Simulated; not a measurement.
# BrFH2O2Ti, SMILES [OH][Ti]([OH])([F])[Br]: a ladder of methods at one geometry

Program: the Python package of the program (0.2.0).

Typed at the interpreter:
```pycon
>>> from pathlib import Path
>>> import warnings
>>> import dft as az
>>> import numpy as np
>>> warnings.simplefilter("ignore", az.DeckWarning)
>>> molecule = (
...     az.Crystal.molecule()
...     .atom("O", (-1.1842, 0.1175, 1.1939))
...     .atom("Ti", (0.0462, 0.02, -0.3015))
...     .atom("O", (1.7902, -0.4403, 0.3948))
...     .atom("F", (-0.4551, -1.3314, -1.5246))
...     .atom("Br", (0.1814, 2.2073, -1.5173))
...     .atom("H", (-2.0183, 0.6341, 0.7863))
...     .atom("H", (1.701, -1.2752, 0.9227))
... )
>>> calculation = molecule.calculation().basis(gaussian="def2-SVP")
>>> print("functional    E (Ha)        dipole (D)   HOMO (eV)  LUMO (eV)")
functional    E (Ha)        dipole (D)   HOMO (eV)  LUMO (eV)
>>> for name in ["lda", "hf", "hse06", "pbe"]:
...     rep = calculation.functional(name).forces().orbitals().run(threads=1, backend="cpu", runs_dir="runs").report
...     lines = Path(rep["orbitals_path"]).read_text().splitlines()
...     field_of = lambda key: [line.split("=")[1].strip() for line in lines if line.startswith(key)]
...     orbitals = [(27.211386 * float(e), s, float(n)) for e, s, n in zip(field_of("Ene="), field_of("Spin="), field_of("Occup="))]
...     homo = max(e for e, _, n in orbitals if n > 0.5)
...     lumo = min(e for e, _, n in orbitals if n < 0.5)
...     dipole = 4.803205 * np.linalg.norm(rep["charge_distribution"]["dipole_moment_e_ang"])
...     print(f"{name:10s} {rep['free_energy_ev'] / 27.211386246:14.6f} {dipole:9.3f} {homo:11.3f} {lumo:10.3f}")
...
lda          -3667.417926     1.873      -7.501     -4.632
hf           -3670.672848     1.894     -11.922     -0.437
hse06        -3673.926664     1.889      -8.370     -4.253
pbe          -3673.875181     1.863      -7.345     -4.445
```

Total energies depend on the basis set; only differences at equal settings carry meaning. The geometry is a force-field or estimated start, not a minimum of this method, and the basis set is short of its limit. A lower total doesn't mark the better method: functionals have no common bound, and MP2 and coupled cluster aren't variational. Levels such as HOMO and LUMO are orbital energies: with these approximate functionals they aren't the ionisation energy and electron affinity, and their gap isn't the fundamental gap. hse06 follows the composition of plane-wave codes, whose totals differ by tens of mHa, up to about 0.1 Ha, from the form usual in Gaussian-basis programs (wpbeh). Wall time of the script: 27 s on 1 thread of Arm Neoverse V1 (shared host), peak memory 0.37 GiB.
